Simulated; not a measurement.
# Pd3F2: a trial structure relaxed

Where does Pd3F2 go from the start given, Ga3Ni2 type (P-3m1, No. 164)?

Method: DFT PBE, scalar-relativistic, plane waves, PAW.

1 further run of the same task is left out (set aside as unsound or not needed).

## Step 1: The system as given

Symmetry: P-3m1, No. 164, trigonal system. Conventional cell: a = 3.887 Å, b = 3.887 Å, c = 4.694 Å, α = 90.00°, β = 90.00°, γ = 120.00°. Pd (site symmetry -3m) is surrounded by 6 F at 2.34 Å. Around Pd (site symmetry 3m) lie 5 F at 2.29 to 2.50 Å and 3 Pd at 2.53 Å. F (site symmetry 3m) is surrounded by 8 Pd at 2.29 to 2.50 Å.

Structure file:

```cif
data_structure
_symmetry_space_group_name_H-M 'P 1'
_symmetry_Int_Tables_number 1
_cell_length_a 3.8873
_cell_length_b 3.8873
_cell_length_c 4.6935
_cell_angle_alpha 90.000
_cell_angle_beta 90.000
_cell_angle_gamma 120.000
_cell_volume 61.42
loop_
_atom_site_label
_atom_site_type_symbol
_atom_site_fract_x
_atom_site_fract_y
_atom_site_fract_z
_atom_site_occupancy
Pd1 Pd 0.00000 0.00000 0.00000 1
Pd2 Pd 0.33333 0.66667 0.62500 1
Pd3 Pd 0.66667 0.33333 0.37500 1
F1 F 0.33333 0.66667 0.13800 1
F2 F 0.66667 0.33333 0.86200 1
```

## Step 2: Quick check of gap, pressure and forces

Input file input.yaml:

```yaml
crystal:
  lattice:
    - [3.8872916828, 0.0, 0.0]
    - [-1.9436458414, 3.3664933492, 0.0]
    - [0.0, 0.0, 4.6935462205]
  atoms:
    - { symbol: Pd, position: [0.0, 0.0, 0.0] }
    - { symbol: Pd, position: [0.3333333333, 0.6666666667, 0.625] }
    - { symbol: Pd, position: [0.6666666667, 0.3333333333, 0.375] }
    - { symbol: F, position: [0.3333333333, 0.6666666667, 0.138] }
    - { symbol: F, position: [0.6666666667, 0.3333333333, 0.862] }
basis:
  ecutwfc: 420
kpoints:
  mp_grid: { grid: [6, 6, 4] }
hamiltonian:
  xc: pbe
scf:
  occupations: { method: gaussian, width: 0.1 }
  lower_state_search: "off"
output:
  forces: true
  stress: true
  eigenvalues: true
```

The run is started by

```console
> dft run input.yaml --threads 1 --pin off --max-ram 2560MiB --backend cpu --events-out ev --progress --plain --runs-dir out
```

What it wrote (excerpt; [...] marks lines left out):

```text
Warning: RAYON_NUM_THREADS=1 ignored (pool sized by the plan → 1); use --threads N
[...]
Pseudopotentials: kind: paw
Pseudopotential: Pd, paw, valence charge 18, recommended cutoff 420 eV (normal), Pd.paw
Pseudopotential: F, paw, valence charge 7, recommended cutoff 420 eV (normal), F.paw
Functional definition: PBE
[...]
Crystal: 5 atoms, lattice volume = 61.422 Å³
Basis set: ecut = 420 eV, 1215 PW (Γ), exchange–correlation on 54×54×64 points (8 copies of the dense FFT grid, shifted against one another)
Bands: 41, of which v1, the nominal top of the filled ones, is band 34 counted from 1 (33 counted from 0)
Symmetry: 12 space group operations
Space group: P-3m1 (ITA 164), of the structure as read, at distance tolerance 3.9e-5 Å
[...]
SCF converged after 7 iterations
Free energy (F): -22529.214212 eV
[...]
E sigma→0 (E₀):  -22529.194504 eV
Entropy (-TS):   -0.039418 eV (-7.884 meV/atom)
Fermi energy:    15.823773 eV
[...]
--- Forces (eV/Å), atoms counted from 1 ---
  atom   1  Pd     0.00000000    -0.00000000     0.00000000
  atom   2  Pd     0.00000000    -0.00000000     0.53630457
  atom   3  Pd    -0.00000000     0.00000000    -0.53630457
  atom   4  F     -0.00000000    -0.00000000    -0.65192888
  atom   5  F      0.00000000     0.00000000     0.65192888
[...]
--- Stress (GPa, compression-positive) ---
       23.233806       0.000000       0.000000
        0.000000      23.233806       0.000000
        0.000000      -0.000000      23.821559
  P = ⅓ Tr σ = 23.4297 GPa (234.297 kbar)
--- Band table (eV; the first three rows and the last of 24) ---
[...]
```

It took 2.5 s on 1 thread of Arm Neoverse V2, shared host; peak memory 0.32 GiB.

The probe gives pressure 23.4 GPa, largest force 0.65 eV/Å, gap on this mesh none (metal). With stress or forces this large, a rough relaxation on a coarse mesh goes ahead of the careful one.

(Continued in part 2 of 3.)
